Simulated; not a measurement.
# SbH₂+ (singlet): from Hartree-Fock to the top rungs at angle H2–Sb1–H3 = 156.9°, def2-SVP

The task here is to estimate one member of a computed series from the others.

The runs use an electronic-structure code, Gaussian basis; def2-SVP, core rule «outside noble gas», up to 9 orbitals frozen.

The runs, in order: UHF; CCSD(T) on RHF; CCSD(T) on UHF; BCCD(T) on RHF; CISD; CCSDT(Q) on RHF; CCSDT(Q) on UHF; CCSDTQ on RHF; CASSCF and MRCISD+Q, 2 electrons in 2 orbitals; CASSCF and NEVPT2, 2 electrons in 2 orbitals; CASSCF and MRCISD+Q, 6 electrons in 6 orbitals; CASSCF and MRCISD+Q(relaxed), 6 electrons in 6 orbitals; CASSCF and NEVPT2, 6 electrons in 6 orbitals; Full CI.

12 further runs of the same task are left out: 10 that didn't finish, 2 set aside as unsound or not needed.

**The geometry**

The geometry derives from a PBE0/def2-TZVP stationary point (not a proven minimum). One angle is set to the value named; bond lengths are kept. No spin-orbit coupling is included. Elements past krypton take def2 core potentials.

3 atoms, charge 1, spin multiplicity 1.

Atoms are counted from 1 here; the program's logs count them from 0.

Bond lengths: Sb1–H2 1.709 Å, Sb1–H3 1.709 Å. Angles: H2–Sb1–H3 156.9°.

The first run:

Contents of in.yaml:

```yaml
crystal:
  periodic: [false, false, false]
  atoms:
    - {symbol: Sb, position_ang: [0.000000, -0.005571, 0.000000]}
    - {symbol: H, position_ang: [0.000000, 0.336502, -1.673931]}
    - {symbol: H, position_ang: [0.000000, 0.336528, 1.673926]}
basis:
  gaussian: {orbitals: def2-SVP}
total_charge: 1
magnetization: {spin_polarized: true, initial_magnetization: 0}
hamiltonian: {xc: hf}
output: {orbitals: {seedname: orbitals}}
```

Launch:

```console
$ dft run in.yaml --threads 1 --pin off --events-out ev --progress --plain --max-ram 2393MiB
```

Among the steps run: UHF; CCSD(T) on RHF; CCSD(T) on UHF; BCCD(T) on RHF; CISD; CCSDT(Q) on RHF; CCSDT(Q) on UHF; CCSDTQ on RHF; CASSCF and MRCISD+Q, 2 electrons in 2 orbitals; CASSCF and NEVPT2, 2 electrons in 2 orbitals; CASSCF and MRCISD+Q, 6 electrons in 6 orbitals; CASSCF and MRCISD+Q(relaxed), 6 electrons in 6 orbitals; CASSCF and NEVPT2, 6 electrons in 6 orbitals; Full CI.

One of the session's tables, all rows but one given; the rest of the session is left out.

```
                   method  from FCI (meV)
                      RHF         +3186.0
                     RMP2          +939.3
                     CISD          +289.0
                    RCCSD          +121.9
                 RCCSD(T)           +38.4
                  BCCD(T)           +39.0
                   RCCSDT            +9.3
                RCCSDT(Q)               ?
                  RCCSDTQ            +0.2
           CASSCF valence         +1398.5
           NEVPT2 valence          +416.8
           MRCISD valence           +49.9
         MRCISD+Q valence            +5.5
MRCISD+Q(relaxed) valence           -23.2
                      FCI               0
```

Estimate the missing values for RCCSDT(Q).

As computed: from FCI (meV): +2.4. In the column «from FCI (meV)» it lies between RCCSDTQ (+0.2) and MRCISD+Q valence (+5.5).

Left out of the table: CASSCF pair, NEVPT2 pair, MRCISD pair, MRCISD+Q pair (the active space lost an orbital or holds another state than full CI finds).

To keep in mind: Left out of the table: UHF, UMP2, UCCSD, UCCSD(T), UCCSDT, UCCSDT(Q) (another determinant or state than the rows shown). MRCISD+Q(relaxed) valence falls below full CI: the +Q correction isn't variational, and the cores differ from full CI's. Warnings in the runs' records: passed over end, large orbital response.

Timing: 14 timed runs behind this (inputs of 3 atoms) took 2.1 to 40 s of wall time each (median 5.5 s), on one thread of Intel Xeon at 2.5 GHz. Of these: BCCD(T)/def2-SVP, 4 s; CCSD(T)/def2-SVP (2 runs), 5.5 to 30 s each; CCSDT(Q)/def2-SVP (2 runs), 6 to 40 s each; CCSDTQ/def2-SVP, 29 s. The times give a sense of scale, and aren't a controlled comparison. The hosts were shared, so the times are rough. The program was a development build.
